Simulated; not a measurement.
# H on a two-dimensional sheet of HfO₂ of the 1T type: a line through a two-coordinate scan, part 3 of 4

Aim: follow the energy of H on a two-dimensional sheet of HfO₂ of the 1T type (3 atoms of substrate and one adsorbate in a 1 × 1 cell) along one coordinate, height of H4 above the plane of O2, with the other held at position of H4 along the long diagonal of the hexagonal surface cell, from above O2 = 1.87 Å.

DFT PBE+D3(BJ), scalar-relativistic, plane waves, PAW. The steps go on from the part before.

## (5) Grid point (1.87 Å, 0.48 Å)

input.yaml reads:

```yaml
crystal:
  lattice:
    - [3.2429183338, 0.0, 0.0]
    - [-1.6214591669, 2.8084496594, 0.0]
    - [0.0, 0.0, 18.9470812416]
  atoms:
    - { symbol: Hf, position: [0.0, 0.0, 0.2624964002] }
    - { symbol: O, position: [0.3333333333, 0.6666666667, 0.3138784896] }
    - { symbol: O, position: [0.6666666667, 0.3333333333, 0.2111143109] }
    - { symbol: H, position: [0.6666666667, 0.3333333333, 0.3392122069], spin: 1.0 }
basis:
  ecutwfc: 420
kpoints:
  mp_grid: { grid: [9, 9, 1] }
hamiltonian:
  xc: pbe
  pseudopotentials: { kind: paw, paw: { folder: soft_1 } }
  dispersion: d3bj
scf:
  occupations: { method: gaussian, width: 0.05 }
output:
  forces: true
  eigenvalues: true
  populations: true
magnetization:
  spin_polarized: true
efield:
  axis: 3
  dipole_correction: true
  ramp_width: 0.04
```

Started as:

```console
$ dft run input.yaml --threads 1 --pin off --max-ram 3072MiB --backend cpu --events-out ev --progress --plain --runs-dir out
```

Output, cut to the lines that bear on the results:

```text
Warning: RAYON_NUM_THREADS=1 ignored (pool sized by the plan → 1); use --threads N
[...]
Pseudopotentials: kind: paw
Pseudopotential: Hf, paw, valence charge 26, recommended cutoff 420 eV (normal), <dir>
Pseudopotential: O, paw, valence charge 6, recommended cutoff 420 eV (normal), <dir>
Pseudopotential: H, paw, valence charge 1, recommended cutoff 420 eV (normal), <dir>
Functional definition: PBE
[...]
Crystal: 4 atoms, lattice volume = 172.562 Å³
[...]
  atom   2  O      0.00000000    -0.00000000    -0.21450312
  atom   3  O     -0.00000000    -0.00000000    -0.31048610
  atom   4  H      0.00000000    -0.00000000     0.55950647
[...]
--- Band table (eV; the first three rows and the last of 24) ---
[... band rows left out ...]
[...]
--- Löwdin populations: 4 sites ---
  site symbol       q [e]    m [muB]
     0     Hf     24.6343     0.0625
     1      O      6.6179     0.2891
     2      O      6.6499     0.0433
     3      H      0.9626     0.5916
  spilling = 0.003472 (of n_electrons = 39.000000)
```

Wall time 15 s (1 thread of Arm Neoverse V2, shared host); peak memory 0.4 GiB.

From the log: gap on the mesh 0.24 eV (a mesh can miss band crossings, so it may be none).

## (6) The run at (1.87 Å, 2.15 Å)

input.yaml: that of step 5 with these lines changed.

```diff
@@ -9,3 +9,3 @@
     - { symbol: O, position: [0.6666666667, 0.3333333333, 0.2111143109] }
-    - { symbol: H, position: [0.6666666667, 0.3333333333, 0.3392122069], spin: 1.0 }
+    - { symbol: H, position: [0.6666666667, 0.3333333333, 0.4273524317], spin: 1.0 }
 basis:
```

Started as:

```console
$ dft run input.yaml --threads 1 --pin off --max-ram 3072MiB --backend cpu --events-out ev --progress --plain --runs-dir out
```

Output:

```text
Warning: RAYON_NUM_THREADS=1 ignored (pool sized by the plan → 1); use --threads N
[... 10 set-up lines as earlier in the session ...]
Crystal: 4 atoms, lattice volume = 172.562 Å³
Basis set: ecut = 420 eV, 3435 PW (Γ), exchange–correlation on 48×48×256 points (8 copies of the dense FFT grid, shifted against one another)
Bands: 24, of which v1, the nominal top of the filled ones, is band 20 counted from 1 (19 counted from 0)
[... 1 set-up line as earlier in the session ...]
k-points: 12 of 81 (time reversal used)
[... 7 set-up lines as earlier in the session ...]
Starting moments: Σ|m| = 1 μB on 1 of 4 sites
[... 2 set-up lines as earlier in the session ...]
SCF iter   1: F=—  HF=-16879.825388 eV  |F-HF|=—  |Δ(HF+E_count)|=         —  Δρ=4.53e-2 (↑4.53e-2 ↓4.45e-2)  dr2=1.48e1  dr2_m=8.13e-3  M=1.000 μB ∫|m|=1.002 μB  β_m=1.00  ethr=3.10e-3  p=0.000 e·Å  D=1.02e-6 V/Å  ΔV_dip=-0.00 eV  dr2_dipole=3.78e-4  V_vac-E_F(+/−)=6.45/6.45 eV  ⟨swp⟩=6.0  Hψ=2491  notcnv=0
efield: sawtooth ramp at fractional position 0.7992 (placed from the atoms, in the widest stretch of the axis that holds none; the zero of the levels goes with the place), width 0.0400; the density the first Hamiltonian is built on has a dipole p = 0.000 e·Å; the dipole correction subtracts the counter field D = 1.02e-6 V/Å, which shifts the + side's vacuum level by -0.00 eV against the − side's; the planar-averaged density in the ramp window peaks in size at 2.4e-6 e/Å³
preconditioner: auto → none  [insulator: Δε(μ)=2.070 eV  Ē_g=14.386 eV  σ=0.050 eV  W_gap=1.00  n_scr=12 (ndim 8)  ℏωp=15.7 eV  f_vac=0.660  D(μ)=0.00/eV (n_scr^D=0)  ε∞_Penn≈2.2]
SCF iter   2: F=—  HF=-16875.887353 eV  |F-HF|=—  |Δ(HF+E_count)|=    3.94e0  Δρ=1.17e-2 (↑1.17e-2 ↓1.15e-2)  dr2=5.49e-1  dr2_m=2.77e-3  M=1.000 μB ∫|m|=1.004 μB  β_m=1.00  ethr=3.10e-3  p=0.008 e·Å  D=8.45e-3 V/Å  ΔV_dip=-0.16 eV  dr2_dipole=7.09e-5  V_vac-E_F(+/−)=5.62/5.78 eV  ⟨swp⟩=3.6  Hψ=1491  notcnv=0  defer=12  κ⁻¹=1.0e0(r=1)
SCF iter   3: F=—  HF=-16875.804256 eV  |F-HF|=—  |Δ(HF+E_count)|=   8.31e-2  Δρ=7.95e-3 (↑7.95e-3 ↓7.77e-3)  dr2=2.12e-1  dr2_m=1.40e-3  M=1.000 μB ∫|m|=1.007 μB  β_m=1.00  ethr=1.41e-3  p=0.004 e·Å  D=4.70e-3 V/Å  ΔV_dip=-0.09 eV  dr2_dipole=7.98e-5  V_vac-E_F(+/−)=5.45/5.54 eV  ⟨swp⟩=2.1  Hψ=886  notcnv=0  defer=12  κ⁻¹=6.8e-3(r=2)
SCF iter   4: F=—  HF=-16875.787484 eV  |F-HF|=—  |Δ(HF+E_count)|=   1.68e-2  Δρ=2.15e-3 (↑2.15e-3 ↓2.11e-3)  dr2=1.49e-2  dr2_m=1.21e-4  M=1.000 μB ∫|m|=1.008 μB  β_m=1.00  ethr=5.42e-4  p=-0.004 e·Å  D=-4.35e-3 V/Å  ΔV_dip=0.08 eV  dr2_dipole=1.75e-5  V_vac-E_F(+/−)=5.23/5.14 eV  ⟨swp⟩=2.6  Hψ=1131  notcnv=0  defer=12  κ⁻¹=4.6e-4(r=3)
SCF iter   5: F=—  HF=-16875.790162 eV  |F-HF|=—  |Δ(HF+E_count)|=   2.68e-3  Δρ=5.03e-4 (↑5.01e-4 ↓5.03e-4)  dr2=1.27e-3  dr2_m=2.30e-6  M=1.000 μB ∫|m|=1.008 μB  β_m=1.20  ethr=3.83e-5  p=-0.008 e·Å  D=-8.68e-3 V/Å  ΔV_dip=0.16 eV  dr2_dipole=1.70e-6  V_vac-E_F(+/−)=5.20/5.03 eV  ⟨swp⟩=3.2  Hψ=1124  notcnv=0  defer=12
Mixer restart at iter 5: flushing history
spin-set hold released at iteration 5 (site moments contracting): the magnetisation degrees of freedom join the quasi-Newton model from the next iteration; the mixer history was flushed
SCF iter   6: F=—  HF=-16875.790319 eV  |F-HF|=—  |Δ(HF+E_count)|=   1.57e-4  Δρ=3.09e-4 (↑3.07e-4 ↓3.09e-4)  dr2=4.36e-4  dr2_m=7.44e-8  M=1.000 μB ∫|m|=1.009 μB  β_m=1.20  ethr=3.27e-6  p=-0.008 e·Å  D=-8.11e-3 V/Å  ΔV_dip=0.15 eV  dr2_dipole=9.26e-7  V_vac-E_F(+/−)=5.14/4.99 eV  ⟨swp⟩=3.0  Hψ=917  notcnv=0  defer=12  κ⁻¹=1.0e0(r=1)
density mixer auto → broyden: gapped, with few screened modes (density of states about μ 0.00 of a free-electron gas's, 12 screened modes)
SCF iter   7: F=—  HF=-16875.791478 eV  |F-HF|=—  |Δ(HF+E_count)|=   1.16e-3  Δρ=1.65e-4 (↑1.58e-4 ↓1.65e-4)  dr2=1.21e-4  dr2_m=4.73e-7  M=1.000 μB ∫|m|=1.009 μB  β_m=1.20  ethr=1.12e-6  p=-0.008 e·Å  D=-8.77e-3 V/Å  ΔV_dip=0.17 eV  dr2_dipole=1.35e-6  V_vac-E_F(+/−)=5.20/5.03 eV  ⟨swp⟩=2.5  Hψ=757  notcnv=0  defer=12  κ⁻¹=5.9e-1(r=2)
SCF iter   8: F=—  HF=-16875.792404 eV  |F-HF|=—  |Δ(HF+E_count)|=   9.26e-4  Δρ=6.86e-5 (↑6.23e-5 ↓6.86e-5)  dr2=1.72e-5  dr2_m=2.91e-7  M=1.000 μB ∫|m|=1.009 μB  β_m=1.20  ethr=3.10e-7  p=-0.008 e·Å  D=-8.44e-3 V/Å  ΔV_dip=0.16 eV  dr2_dipole=1.72e-6  V_vac-E_F(+/−)=5.24/5.08 eV  ⟨swp⟩=2.6  Hψ=842  notcnv=0  defer=12  κ⁻¹=5.3e-2(r=3)
SCF iter   9: F=—  HF=-16875.792479 eV  |F-HF|=—  |Δ(HF+E_count)|=   7.54e-5  Δρ=4.09e-5 (↑3.84e-5 ↓4.09e-5)  dr2=6.19e-6  dr2_m=2.74e-8  M=1.000 μB ∫|m|=1.009 μB  β_m=1.20  ethr=4.42e-8  p=-0.009 e·Å  D=-8.92e-3 V/Å  ΔV_dip=0.17 eV  dr2_dipole=1.44e-7  V_vac-E_F(+/−)=5.25/5.08 eV  ⟨swp⟩=2.0  Hψ=778  notcnv=0  defer=12  κ⁻¹=5.6e-3(r=4)
SCF iter  10: F=—  HF=-16875.792556 eV  |F-HF|=—  |Δ(HF+E_count)|=   7.67e-5  Δρ=1.01e-5 (↑9.53e-6 ↓1.01e-5)  dr2=4.89e-7  dr2_m=7.81e-9  M=1.000 μB ∫|m|=1.009 μB  β_m=1.20  ethr=1.59e-8  p=-0.009 e·Å  D=-9.40e-3 V/Å  ΔV_dip=0.18 eV  dr2_dipole=5.72e-9  V_vac-E_F(+/−)=5.27/5.09 eV  ⟨swp⟩=2.8  Hψ=1094  notcnv=0  defer=12  κ⁻¹=6.2e-4(r=5)
iter 11 met the thresholds in force, and the SCF goes on: an eigenvalue changes by 11.22 meV, over its tolerance of 0.50 meV (output.eigenvalues, Limitations)
SCF iter  11: F=-16875.792557 eV  HF=-16875.792555 eV  |F-HF|=2.14e-6  |Δ(HF+E_count)|=   6.54e-7  Δρ=4.23e-6 (↑4.23e-6 ↓3.98e-6)  dr2=7.46e-8  dr2_m=1.31e-9  M=1.000 μB ∫|m|=1.009 μB  β_m=1.20  ethr=2.56e-10  p=-0.009 e·Å  D=-9.39e-3 V/Å  ΔV_dip=0.18 eV  dr2_dipole=2.74e-10  V_vac-E_F(+/−)=5.27/5.09 eV  ⟨swp⟩=10.7  Hψ=3428  notcnv=0  κ⁻¹=2.1e-4(r=6)
iter 12 met the thresholds in force, and the SCF goes on: an eigenvalue changes by 7.42 meV, over its tolerance of 0.50 meV (output.eigenvalues, Limitations)
SCF iter  12: F=-16875.792557 eV  HF=-16875.792557 eV  |F-HF|=6.94e-7  |Δ(HF+E_count)|=   1.65e-6  Δρ=2.18e-6 (↑2.08e-6 ↓2.18e-6)  dr2=1.59e-8  dr2_m=9.13e-11  M=1.000 μB ∫|m|=1.009 μB  β_m=1.00  ethr=1.91e-10  p=-0.009 e·Å  D=-9.39e-3 V/Å  ΔV_dip=0.18 eV  dr2_dipole=3.58e-10  V_vac-E_F(+/−)=5.27/5.09 eV  ⟨swp⟩=4.0  Hψ=2420  notcnv=0
Mixer restart at iter 12: flushing history
iter 13 met the thresholds in force, and the SCF goes on: an eigenvalue changes by 1.48 meV, over its tolerance of 0.50 meV (output.eigenvalues, Limitations)
SCF iter  13: F=-16875.792558 eV  HF=-16875.792557 eV  |F-HF|=8.59e-9  |Δ(HF+E_count)|=   7.75e-7  Δρ=7.40e-7 (↑7.40e-7 ↓6.81e-7)  dr2=1.91e-9  dr2_m=2.33e-10  M=1.000 μB ∫|m|=1.009 μB  β_m=1.00  ethr=4.08e-11  p=-0.009 e·Å  D=-9.36e-3 V/Å  ΔV_dip=0.18 eV  dr2_dipole=7.96e-12  V_vac-E_F(+/−)=5.26/5.09 eV  ⟨swp⟩=3.3  Hψ=2406  notcnv=0  κ⁻¹=1.0e0(r=1)
SCF iter  14: F=-16875.792558 eV  HF=-16875.792558 eV  |F-HF|=4.47e-10  |Δ(HF+E_count)|=   1.03e-8  Δρ=4.04e-7 (↑3.06e-7 ↓4.04e-7)  dr2=6.64e-10  dr2_m=4.10e-11  M=1.000 μB ∫|m|=1.009 μB  ethr=4.89e-12  p=-0.009 e·Å  D=-9.36e-3 V/Å  ΔV_dip=0.18 eV  dr2_dipole=1.31e-11  V_vac-E_F(+/−)=5.26/5.09 eV  ⟨swp⟩=2.0  Hψ=1808  notcnv=0
SCF 1 converged in 14 iterations: F = -16875.792558 eV  dr2 = 6.64e-10
this state was not tested for a lower state beside it, because the mixer in use, unlike msr1, does not test its closes by its own steps (another_mixer; see scf.mixing.algorithm and scf.lower_state_search)
SCF converged after 14 iterations
an eigenvalue changed by more than its tolerance at an iteration that met the thresholds in force, so the SCF went on 3 times, its first undamped step at iteration 12: the last check found none over its tolerance
Magnetization: 1.0000 μB (20.0000 up, 19.0000 down)
Absolute magnetization: 1.0088 μB (∫|ρ↑−ρ↓|, with the PAW one-centre terms)
Spin contamination: 0.0004 ħ² per cell (⟨S²⟩ above its minimum at these occupations)
Per-site moments (μB) at R_I (Å): [(0.0011932963365844937, 0.8704910962710857), (0.024668817432730847, 0.8704910966316475), (0.0022653764439612427, 0.8704910962710857), (0.8507555184713151, 1.176023424770306)]
Free energy (F): -16875.792558 eV
Harris-Foulkes:  -16875.792558 eV  (|F-HF|=4.47e-10)
Internal energy: -16875.792558 eV  (E = F + TS)
E sigma→0 (E₀):  -16875.792558 eV
Fermi energy:    -0.910061 eV
Dipole field:    D = -0.009359 V/Å  (p = -0.008925 e·Å, saw-weighted, corrected)
Work function:   Φ+ = 5.2638 eV   Φ− = 5.0865 eV
Levels:          The Fermi level and band energies are counted from a zero that moves with the ramp; work functions are not
--- Per-component energies (eV) ---
  E_band       = -662.263683
  E_kinetic    = 753.076732
  E_local      = -41693.655768  (includes V_loc(G=0)·N_el)
  E_nonlocal   = 169.444389
  E_hartree    = 20353.662662
  E_xc         = -417.055956
  E_vxc        = -446.861125  (∫ρ·V_xc dr)
  E_paw        = -8026.083268  (= ΣΔE_a)
  E_vpaw       = -151.233448  (= ΣTr[D̂ρ^β])
  E_aug_tail   = 0.000766  (compensation charges beyond the density's cutoff)
  E_efield     = 0.000042  (sawtooth field / dipole correction)
  E_vefield    = -0.363066  (∫n·V_field dr)
  E_ewald      = 11985.212620
  E_disp       = -0.394776  (pairwise vdW)
  E_smearing   = -0.000000  (= −TS)
  E_closure    = -0.000000  (closes the sum)
  Σ components = -16875.792558   (vs F -16875.792558, Δ=0.00e0)
--- Forces (eV/Å), atoms counted from 1 ---
  atom   1  Hf     0.00000000    -0.00000000     0.03533199
  atom   2  O     -0.00000000     0.00000000    -0.08661167
  atom   3  O      0.00000000    -0.00000000    -0.00094183
  atom   4  H      0.00000000     0.00000000     0.05220772
  max |Σ_I F_I| component: 1.38e-5 eV/Å
--- Band table (eV; the first three rows and the last of 24) ---
  k-point 0 ↑: bands = ["-63.8043", "-32.6755", "-32.2108", "-32.2108", "-20.7816", "-19.0699", "-13.6384", "-13.6384", "-13.6379", "-13.6009", "-13.6009", "-13.5159", "-13.4684", "-7.2607", "-7.2607", "-7.0266", "-4.8450", "-3.9081", "-3.9081", "-3.4810", "1.4654", "1.4654", "2.0118", "3.6698"]
  k-point 1 ↑: bands = ["-63.8001", "-32.6556", "-32.3122", "-32.2285", "-20.5941", "-19.1715", "-13.6354", "-13.6329", "-13.6323", "-13.6061", "-13.6017", "-13.5247", "-13.4840", "-7.2244", "-7.1092", "-6.8661", "-4.7262", "-4.3263", "-4.0816", "-3.3807", "1.4459", "1.7495", "2.3196", "3.7783"]
  k-point 2 ↑: bands = ["-63.7893", "-32.6124", "-32.5498", "-32.2732", "-20.1591", "-19.3847", "-13.6302", "-13.6209", "-13.6192", "-13.6095", "-13.6041", "-13.5447", "-13.5163", "-7.1253", "-6.7403", "-6.5285", "-5.3545", "-4.4267", "-4.0463", "-3.2593", "1.3567", "2.3962", "2.6856", "4.1207"]
  k-point 11 ↓: bands = ["-63.7625", "-32.7498", "-32.7496", "-32.4779", "-19.4694", "-19.4600", "-13.6346", "-13.6277", "-13.6276", "-13.5961", "-13.5582", "-13.5525", "-13.5525", "-6.5847", "-6.5566", "-6.5363", "-4.7831", "-4.7811", "-4.3480", "1.3730", "2.6971", "2.7234", "4.3751", "6.3243"]
--- Löwdin populations: 4 sites ---
  site symbol       q [e]    m [muB]
     0     Hf     24.5628     0.0025
     1      O      6.6610     0.0178
     2      O      6.6619     0.0026
     3      H      0.9964     0.9755
  spilling = 0.003022 (of n_electrons = 39.000000)
```

It took 16 s on 1 thread of Arm Neoverse V2, shared host; peak memory 0.4 GiB.

This gives gap on the mesh 3.42 eV; ionisation potential 6.97 eV (top face), 6.80 eV (bottom face); electron affinity 3.55 eV (top face), 3.38 eV (bottom face); dipole along +c -0.009 e·Å per cell.

[end of part 3 of 4]
